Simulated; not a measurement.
# Zr3SiO8: the cell at several levels of theory

Aim: relax Zr3SiO8 (tetragonal host) with PBE, r2SCAN and PBEsol and see how far the functionals disagree on the cell. This is a trial cell built on a prototype, not taken from a measured structure, and it needn't be the compound's ground state.

Code: an electronic-structure code. PAW datasets, plane waves, zero pressure. The structure was generated, not taken from experiment, and needn't be the ground state; spin polarisation is off.

### 1 The cell

This is the cell as the run starts from it, not yet at rest; its lengths are not the crystal's.

Space group Pmm2 (No. 25), orthorhombic; a = 3.403 Å, b = 6.806 Å, c = 4.946 Å in the conventional setting, 9.55 Å³ an atom. Near Si stand 4 O at 1.96 Å; near Zr stand 4 O at 1.96 Å; near O stand 1 Zr at 1.96 Å and 1 Si at 1.96 Å; near O stand 2 Zr at 1.96 Å; near O stand 2 Si at 1.96 Å.

As a file:

```cif
data_structure
_symmetry_space_group_name_H-M 'P 1'
_symmetry_Int_Tables_number 1
_cell_length_a 3.4028
_cell_length_b 6.8055
_cell_length_c 4.9462
_cell_angle_alpha 90.000
_cell_angle_beta 90.000
_cell_angle_gamma 90.000
_cell_volume 114.54
loop_
_atom_site_label
_atom_site_type_symbol
_atom_site_fract_x
_atom_site_fract_y
_atom_site_fract_z
_atom_site_occupancy
Si1 Si 0.50000 0.00000 0.50000 1
Zr1 Zr 0.00000 0.75000 0.00000 1
O1 O 0.50000 0.75000 0.30279 1
O2 O 0.00000 0.00000 0.19721 1
O3 O 0.00000 0.00000 0.69721 1
O4 O 0.50000 0.75000 0.80279 1
Zr2 Zr 0.50000 0.50000 0.50000 1
Zr3 Zr 0.00000 0.25000 0.00000 1
O5 O 0.50000 0.25000 0.30279 1
O6 O 0.00000 0.50000 0.19721 1
O7 O 0.00000 0.50000 0.69721 1
O8 O 0.50000 0.25000 0.80279 1
```

### 2 Relaxing with PBE

input.yaml

```yaml
crystal:
  lattice:
    - [3.4027603, 0.0, 0.0]
    - [0.0, 6.80552061, 0.0]
    - [0.0, 0.0, 4.94617999]
  atoms:
    - { symbol: Si, position: [0.5, 0.0, 0.5] }
    - { symbol: Zr, position: [0.0, 0.75, 0.0] }
    - { symbol: O, position: [0.5, 0.75, 0.30279212] }
    - { symbol: O, position: [0.0, 0.0, 0.19720788] }
    - { symbol: O, position: [0.0, 0.0, 0.69720788] }
    - { symbol: O, position: [0.5, 0.75, 0.80279212] }
    - { symbol: Zr, position: [0.5, 0.5, 0.5] }
    - { symbol: Zr, position: [0.0, 0.25, 0.0] }
    - { symbol: O, position: [0.5, 0.25, 0.30279212] }
    - { symbol: O, position: [0.0, 0.5, 0.19720788] }
    - { symbol: O, position: [0.0, 0.5, 0.69720788] }
    - { symbol: O, position: [0.5, 0.25, 0.80279212] }
kpoints:
  mp_grid: { grid: [8, 4, 6] }
hamiltonian:
  xc: pbe
scf:
  occupations: { method: fermi_dirac, width: 0.02 }
relax:
  f_tol: 0.005
  cell: {}
output:
  write_density: true
  write_potential: true
  elf: true
  volumetric_format: npy
```

Standard output:

```text
Engine: dft, x86_64-unknown-linux-gnu
Pseudopotentials: kind: paw
Pseudopotential: Si, paw, valence charge 4, recommended cutoff 420 eV (normal), Si.paw
Pseudopotential: Zr, paw, valence charge 12, recommended cutoff 420 eV (normal), Zr.paw
Pseudopotential: O, paw, valence charge 6, recommended cutoff 420 eV (normal), O.paw
Functional definition: PBE
  parameter kappa = 0.804
  parameter beta = 0.06672455060314922
  exchange = pbe_x(kappa = kappa, mu = beta*pi^2/3)
  correlation = pbe_c(beta = beta)
Crystal: 12 atoms, lattice volume = 114.541 Å³
Basis set: ecut = 420 eV, 2225 PW (Γ), exchange–correlation on 48×96×72 points (8 copies of the dense FFT grid, shifted against one another)
Bands: 56, of which v1, the nominal top of the filled ones, is band 44 counted from 1 (43 counted from 0)
Symmetry: 4 space group operations
Space group: Pmm2 (ITA 25), of the structure as read, at distance tolerance 4.9e-5 Å
k-points: 60 of 192 (time reversal used)
Non-local potential: Si, projectors of the file, l = 0: 2, l = 1: 2, l = 2: 2
Non-local potential: Zr, projectors of the file, l = 0: 3, l = 1: 2, l = 2: 2, l = 3: 2
Non-local potential: O, projectors of the file, l = 0: 2, l = 1: 2, l = 2: 1
PAW form: soft (Blöchl's): semilocal exchange-correlation on the pseudo side does not see the compensation charge
PAW one-centre angular grid: Si, 110 points (default); XC on 64 Gauss nodes
PAW one-centre angular grid: Zr, 590 points (default); XC on 64 Gauss nodes
PAW one-centre angular grid: O, 110 points (default); XC on 64 Gauss nodes
Initial density: superposition of atomic densities (neutral atoms: chi_scale 0, normalization atom), corrected by the library's trained network
Initial wavefunctions: pseudopotential atomic-orbital guess
Functional: x = pbe(κ = 0.804, μ = 0.2195149727645171), c = pbe(β = 0.06672455060314922)
SCF iter   1: F=—  HF=-17739.297219 eV  |F-HF|=—  |Δ(HF+E_count)|=         —  Δρ=5.86e-3  dr2=2.42e-2  ethr=1.77e-3  ⟨swp⟩=6.2  Hψ=13139  notcnv=0  defer=114
preconditioner: auto → Resta (q_TF=auto, 2.611 Å⁻¹)  ε∞=4.4  [insulator: Δε(μ)=2.526 eV  Ē_g=17.054 eV  σ=0.020 eV  W_gap=1.00  n_scr=34 (ndim 8)  ℏωp=31.4 eV  f_vac=0.007  D(μ)=0.00/eV (n_scr^D=0)  ε∞_Penn≈4.4]
SCF iter   2: F=—  HF=-17739.293303 eV  |F-HF|=—  |Δ(HF+E_count)|=   3.92e-3  Δρ=3.00e-3  dr2=3.90e-3  ethr=2.76e-5  ⟨swp⟩=2.2  Hψ=6088  notcnv=0  defer=330
SCF iter   3: F=—  HF=-17739.293689 eV  |F-HF|=—  |Δ(HF+E_count)|=   3.86e-4  Δρ=1.30e-3  dr2=1.13e-3  ethr=4.44e-6  ⟨swp⟩=2.1  Hψ=4616  notcnv=0  defer=330
SCF iter   4: F=—  HF=-17739.293934 eV  |F-HF|=—  |Δ(HF+E_count)|=   2.45e-4  Δρ=2.85e-4  dr2=7.40e-5  ethr=1.29e-6  ⟨swp⟩=2.0  Hψ=4545  notcnv=0  defer=330
SCF iter   5: F=—  HF=-17739.293503 eV  |F-HF|=—  |Δ(HF+E_count)|=   4.31e-4  Δρ=1.31e-4  dr2=1.65e-5  ethr=8.41e-8  ⟨swp⟩=2.0  Hψ=4814  notcnv=0  defer=330
SCF iter   6: F=—  HF=-17739.293506 eV  |F-HF|=—  |Δ(HF+E_count)|=   2.81e-6  Δρ=3.79e-5  dr2=1.90e-6  ethr=1.87e-8  ⟨swp⟩=2.0  Hψ=4509  notcnv=0  defer=330
SCF iter   7: F=—  HF=-17739.293507 eV  |F-HF|=—  |Δ(HF+E_count)|=   9.08e-7  Δρ=2.11e-5  dr2=4.23e-7  ethr=2.16e-9  ⟨swp⟩=2.0  Hψ=4900  notcnv=0  defer=330
SCF iter   8: F=-17739.293507 eV  HF=-17739.293507 eV  |F-HF|=1.70e-8  |Δ(HF+E_count)|=   5.26e-8  Δρ=4.87e-6  dr2=2.53e-8  ethr=1.14e-10  ⟨swp⟩=10.0  Hψ=23787  notcnv=0
SCF 1 converged in 8 iterations: F = -17739.293507 eV  dr2 = 2.53e-8
relax step   1: F+E_penalty+E_count = -17739.29350672 eV  Δ(F+E_penalty+E_count) = +0.000e0 eV  max|allowed force component| = 4.465e0 eV/Å  Δτ_max = 0.0000 Å  P = +38.384 GPa  Ω = 114.541 Å³  (8 SCF iters, dr2 threshold 1.00e-7 eV, accepted)
[... from here on, the SCF cycles and remarks between the steps are left out, and one step in 2 is shown ...]
relax step   2: F+E_penalty+E_count = -17741.93305498 eV  Δ(F+E_penalty+E_count) = -2.640e0 eV  max|allowed force component| = 1.676e0 eV/Å  Δτ_max = 0.1816 Å  P = -1.227 GPa  Ω = 128.400 Å³  energy of the carried Pulay correction = -7.277e-2 eV  (9 SCF iters, dr2 threshold 1.20e-6 eV, accepted)
relax step   4: F+E_penalty+E_count = -17742.64787848 eV  Δ(F+E_penalty+E_count) = -3.259e-1 eV  max|allowed force component| = 1.174e0 eV/Å  Δτ_max = 0.2000 Å  P = +0.560 GPa  Ω = 130.549 Å³  energy of the carried Pulay correction = -8.332e-2 eV  (7 SCF iters, dr2 threshold 1.20e-6 eV, accepted)
relax step   6: F+E_penalty+E_count = -17742.73032305 eV  Δ(F+E_penalty+E_count) = -6.758e-2 eV  max|allowed force component| = 6.434e-1 eV/Å  Δτ_max = 0.0704 Å  P = +0.247 GPa  Ω = 132.212 Å³  energy of the carried Pulay correction = -9.136e-2 eV  (7 SCF iters, dr2 threshold 1.20e-6 eV, accepted)
relax step   8: F+E_penalty+E_count = -17742.76926759 eV  Δ(F+E_penalty+E_count) = -1.783e-3 eV  max|allowed force component| = 4.064e-2 eV/Å  Δτ_max = 0.0088 Å  P = -0.032 GPa  Ω = 132.136 Å³  energy of the carried Pulay correction = -9.100e-2 eV  (5 SCF iters, dr2 threshold 1.20e-6 eV, accepted)
relax step  10: F+E_penalty+E_count = -17742.77507227 eV  Δ(F+E_penalty+E_count) = -4.283e-3 eV  max|allowed force component| = 9.517e-2 eV/Å  Δτ_max = 0.0589 Å  P = +0.125 GPa  Ω = 132.358 Å³  energy of the carried Pulay correction = -9.206e-2 eV  (8 SCF iters, dr2 threshold 1.57e-7 eV, accepted)
relax step  12: F+E_penalty+E_count = -17742.77496999 eV  Δ(F+E_penalty+E_count) = -6.438e-4 eV  max|allowed force component| = 3.158e-2 eV/Å  Δτ_max = 0.0083 Å  P = +0.043 GPa  Ω = 132.547 Å³  energy of the carried Pulay correction = -9.297e-2 eV  (5 SCF iters, dr2 threshold 4.79e-7 eV, accepted)
relax step  14: F+E_penalty+E_count = -17742.77500206 eV  Δ(F+E_penalty+E_count) = +1.667e-4 eV  max|allowed force component| = 5.729e-3 eV/Å  Δτ_max = 0.0013 Å  P = -0.010 GPa  Ω = 132.584 Å³  energy of the carried Pulay correction = -9.314e-2 eV  (5 SCF iters, dr2 threshold 4.55e-8 eV, accepted)
relax step  16: F+E_penalty+E_count = -17743.00769855 eV  Δ(F+E_penalty+E_count) = -2.327e-1 eV  max|allowed force component| = 2.018e-2 eV/Å  Δτ_max = 0.0000 Å  P = +2.429 GPa  Ω = 132.582 Å³  stress off target by 3.60e0 GPa  SCF on the basis re-selected at this cell (its energy is not comparable with the rows above)  (9 SCF iters)
relax step  18: F+E_penalty+E_count = -17743.02024130 eV  Δ(F+E_penalty+E_count) = +3.273e-4 eV  max|allowed force component| = 6.667e-2 eV/Å  Δτ_max = 0.0093 Å  P = -0.081 GPa  Ω = 134.981 Å³  energy of the carried Pulay correction = -1.224e-2 eV  (6 SCF iters, dr2 threshold 1.20e-6 eV, accepted)
relax step  20: F+E_penalty+E_count = -17743.02080670 eV  Δ(F+E_penalty+E_count) = -1.948e-4 eV  max|allowed force component| = 3.951e-2 eV/Å  Δτ_max = 0.0297 Å  P = -0.021 GPa  Ω = 135.281 Å³  energy of the carried Pulay correction = -1.374e-2 eV  (7 SCF iters, dr2 threshold 3.17e-7 eV, accepted)
relax step  22: F+E_penalty+E_count = -17743.02100928 eV  Δ(F+E_penalty+E_count) = -2.428e-5 eV  max|allowed force component| = 7.249e-3 eV/Å  Δτ_max = 0.0012 Å  P = +0.006 GPa  Ω = 135.279 Å³  energy of the carried Pulay correction = -1.371e-2 eV  (5 SCF iters, dr2 threshold 2.36e-8 eV, accepted)
relax step  24: F+E_penalty+E_count = -17743.03568932 eV  Δ(F+E_penalty+E_count) = -1.469e-2 eV  max|allowed force component| = 2.578e-3 eV/Å  Δτ_max = 0.0000 Å  P = +0.020 GPa  Ω = 135.282 Å³  stress off target by 1.19e-1 GPa  SCF on the basis re-selected at this cell (its energy is not comparable with the rows above)  (7 SCF iters)
relax step  26: F+E_penalty+E_count = -17743.03541663 eV  Δ(F+E_penalty+E_count) = -7.042e-5 eV  max|allowed force component| = 6.800e-3 eV/Å  Δτ_max = 0.0012 Å  P = +0.001 GPa  Ω = 135.370 Å³  energy of the carried Pulay correction = -3.811e-4 eV  (6 SCF iters, dr2 threshold 8.25e-9 eV, accepted)
relax step  28: F+E_penalty+E_count = -17743.03588006 eV  Δ(F+E_penalty+E_count) = -3.959e-4 eV  max|allowed force component| = 2.445e-3 eV/Å  Δτ_max = 0.0000 Å  P = +0.007 GPa  Ω = 135.356 Å³  stress off target by 2.25e-2 GPa  SCF on the basis re-selected at this cell (its energy is not comparable with the rows above)  (5 SCF iters)
[... 1 line left out ...]
SCF converged after 5 iterations
Free energy (F): -17743.035880 eV
Harris-Foulkes:  -17743.035880 eV  (|F-HF|=1.09e-11)
Internal energy: -17743.035880 eV  (E = F + TS)
E sigma→0 (E₀):  -17743.035880 eV
Fermi energy:    11.338023 eV
--- Per-component energies (eV) ---
  E_band       = -288.275829
  E_kinetic    = 2457.866532
  E_local      = -4616.717335  (includes V_loc(G=0)·N_el)
  E_nonlocal   = 632.943876
  E_hartree    = 1572.503906
  E_xc         = -1137.643372
  E_vxc        = -1382.408186  (∫ρ·V_xc dr)
  E_paw        = -10636.323343  (= ΣΔE_a)
  E_vpaw       = -524.988332  (= ΣTr[D̂ρ^β])
  E_aug_tail   = 0.019868  (compensation charges beyond the density's cutoff)
  E_ewald      = -6015.686011
  E_smearing   = -0.000000  (= −TS)
  E_closure    = 0.000000  (closes the sum)
  Σ components = -17743.035880   (vs F -17743.035880, Δ=0.00e0)
--- Forces (eV/Å), atoms counted from 1 ---
  atom   1  Si     0.00000000     0.00000000     0.00244531
  atom   2  Zr    -0.00000000    -0.00067748    -0.00022942
  atom   3  O      0.00000000    -0.00086658    -0.00172228
  atom   4  O      0.00000000     0.00000000    -0.00055904
  atom   5  O      0.00000000     0.00000000     0.00152407
  atom   6  O      0.00000000    -0.00127746     0.00102570
  atom   7  Zr     0.00000000     0.00000000    -0.00215289
  atom   8  Zr    -0.00000000     0.00067748    -0.00022942
  atom   9  O     -0.00000000     0.00086658    -0.00172228
  atom  10  O      0.00000000     0.00000000    -0.00011556
  atom  11  O      0.00000000     0.00000000     0.00071241
  atom  12  O      0.00000000     0.00127746     0.00102570
  max |Σ_I F_I| component: 2.29e-6 eV/Å
--- Stress (GPa, compression-positive) ---
       -0.013822       0.000000       0.000000
        0.000000       0.022534       0.000000
        0.000000       0.000000       0.013299
  P = ⅓ Tr σ = 0.0073 GPa (0.073 kbar)
--- Band table (eV; the first three rows and the last of 60) ---
[... 4 lines left out ...]
--- Relaxed structure (25 steps of the walk, 25 accepted, 3 SCFs on fresh bases) ---
  F+E_penalty+E_count = -17743.03588006 eV   max|allowed force component| = 2.445e-3 eV/Å   (the final SCF, on the basis selected at the relaxed cell)
  cell:  # Å, volume = 135.3562 Å³
    - [3.4673621449238716, 0.0, 0.0]
    - [0.0, 7.1434192397995915, 0.0]
    - [0.0, 0.0, 5.464781918822216]
  atoms:
    - { symbol: Si, position: [0.5000000000000001, -6.22313115920679e-20, 0.47500733308472926] }
    - { symbol: Zr, position: [3.1321087904591484e-35, 0.7428230712479434, 0.009678295543653997] }
    - { symbol: O, position: [0.5000000000000001, 0.7843189340724639, 0.342222579866295] }
    - { symbol: O, position: [-4.05331725824125e-36, -6.22313115920679e-20, 0.10905152861073181] }
    - { symbol: O, position: [-4.05331725824125e-36, -6.22313115920679e-20, 0.5988682513478673] }
    - { symbol: O, position: [0.5000000000000001, 0.7347333659433121, 0.8231703339216857] }
    - { symbol: Zr, position: [0.5000000000000001, 0.5, 0.5245293799356894] }
    - { symbol: Zr, position: [-4.9376773873120694e-36, 0.25717692875205656, 0.009678295543653997] }
    - { symbol: O, position: [0.5000000000000001, 0.21568106592753641, 0.342222579866295] }
    - { symbol: O, position: [-4.05331725824125e-36, 0.5, 0.230204026581545] }
    - { symbol: O, position: [-4.05331725824125e-36, 0.5, 0.7121970617761675] }
    - { symbol: O, position: [0.5000000000000001, 0.26526663405668793, 0.8231703339216857] }
```

Run time: 35 s. Hardware: 1 × NVIDIA H100 80GB HBM3 with 2 threads of AMD EPYC 7R13 (Zen 3), shared host; peak host memory 1.4 GiB.

The path of the relaxation:

```csv
step,energy change (meV/atom),largest force (eV/Å),pressure (GPa),volume (Å³/atom)
1,0.0,4.4646,38.38,9.545
2,-220.0,1.6761,-1.23,10.700
3,-252.4,1.6599,-1.98,10.772
4,-279.5,1.1741,0.56,10.879
5,-280.8,1.2344,0.74,11.000
6,-286.4,0.6434,0.25,11.018
7,-289.5,0.0930,0.10,11.005
8,-289.6,0.0406,-0.03,11.011
9,-289.8,0.0412,-0.07,11.015
10,-290.1,0.0952,0.12,11.030
11,-290.1,0.0875,-0.09,11.050
12,-290.1,0.0316,0.04,11.046
13,-290.1,0.0159,0.07,11.045
14,-290.1,0.0057,-0.01,11.049
15,-290.1,0.0005,0.00,11.048
16,-309.5,0.0202,2.43,11.048
17,-310.6,0.1058,0.44,11.195
18,-310.6,0.0667,-0.08,11.248
19,-310.6,0.0523,-0.10,11.256
20,-310.6,0.0395,-0.02,11.273
21,-310.6,0.0194,0.00,11.273
22,-310.6,0.0072,0.01,11.273
23,-310.6,0.0019,-0.02,11.274
24,-311.8,0.0026,0.02,11.274
25,-311.8,0.0115,0.00,11.282
26,-311.8,0.0068,0.00,11.281
27,-311.8,0.0024,0.01,11.280
28,-311.9,0.0024,0.01,11.280
```

Steps 16, 24 solve the same cell on a plane-wave basis chosen anew, so the energy can jump there without a move.

The table lists every geometry solved, with passes on a fresh basis, whose energies don't compare exactly with the rows above.

|  | before | after | change |
| --- | --- | --- | --- |
| a (Å) | 3.403 | 3.467 | +1.90 % |
| b (Å) | 6.806 | 7.143 | +4.97 % |
| c (Å) | 4.946 | 5.465 | +10.48 % |
| volume (Å³/atom) | 9.545 | 11.280 | +18.17 % |
| shortest distance (Å) | 1.961 | 1.703 | -13.16 % |
| space group | Pmm2 | Pmm2 | same |

Density in a lattice plane of the grid's cell (edges 7.14 and 5.46 Å, at 0.500 of the third edge), which holds Si and O and Zr.

Ten even steps from ' ' (0.02 e/Å³) to '@' (7.26 e/Å³):
```
          ..::::..              ..::::..        
        ..==##**--              --**##==..      
        ..++@@%%==..          ..==%%@@++..      
          --++++::              ::++++--        
            ....        ..        ....          
                    ..--==--..                  
                  ..--++==++--..                
                  ..==++==++==..                
      ..::----..    ::==++==::    ..----::..    
    ..::**%%##--      ......      --##%%**::..  
      ::**@@##--                  --##@@**::    
        ::----..                  ..----::      
                                                
                                                
                                                
                                                
```
Columns run along the first of these edges and rows up along the second, over one cell in 24 and 16 even steps from the bottom left corner. Atoms in the plane (fractional): Si at (1.00, 0.48), O at (0.78, 0.34), O at (0.73, 0.82), Zr at (0.50, 0.52), O at (0.22, 0.34), O at (0.27, 0.82).

ELF in the same plane.

Ten even steps from ' ' (0.01) to '@' (0.84):
```
      ==##@@@@@@@@##==      ==##@@@@@@@@##==    
    ::**@@@@**##@@%%++..  ..++%%@@##**@@@@**::  
    ::##@@%%==++@@%%==      ==%%@@++==%%@@##::  
    ..++@@@@@@@@@@##::      ::##@@@@@@@@@@++..  
......::++%%@@@@##--::++**++::--##@@@@%%++::....
::::::....::----..::%%@@@@@@%%::..----::....::::
....::--::....    ++@@##::##@@++    ....::--::..
++::==########==..++@@++  ++@@++..==########==::
::--%%@@@@@@@@@@==--%%@@%%@@%%--==@@@@@@@@@@%%--
..==@@@@%%++##@@##::--**%%**--::##@@##++%%@@@@==
::==%%@@%%++##@@##::    ..    ::##@@##++%%@@%%==
..::++%%@@@@@@@@**..          ..**@@@@@@@@%%++::
    ..==##%%%%**::              ::**%%%%##==..  
      ..::::::..                  ..::::::..    
          ..........          ..........        
      ..--++******==..      ..==******++--..    
```
Columns run along the first of these edges and rows up along the second, over one cell in 24 and 16 even steps from the bottom left corner. Atoms in the plane (fractional): Si at (1.00, 0.48), O at (0.78, 0.34), O at (0.73, 0.82), Zr at (0.50, 0.52), O at (0.22, 0.34), O at (0.27, 0.82).

Both are smooth fields of the valence electrons: close to the nuclei they are not physical.

The highest ELF values outside the cores: 0.87 beside O, off the lines to its neighbours, 0.6 Å from O; 0.86 in the shell around O, 0.6 Å from O; 0.85 on the O–Si line, 0.8 Å from O.

(Part 1 of 3 ends here.)
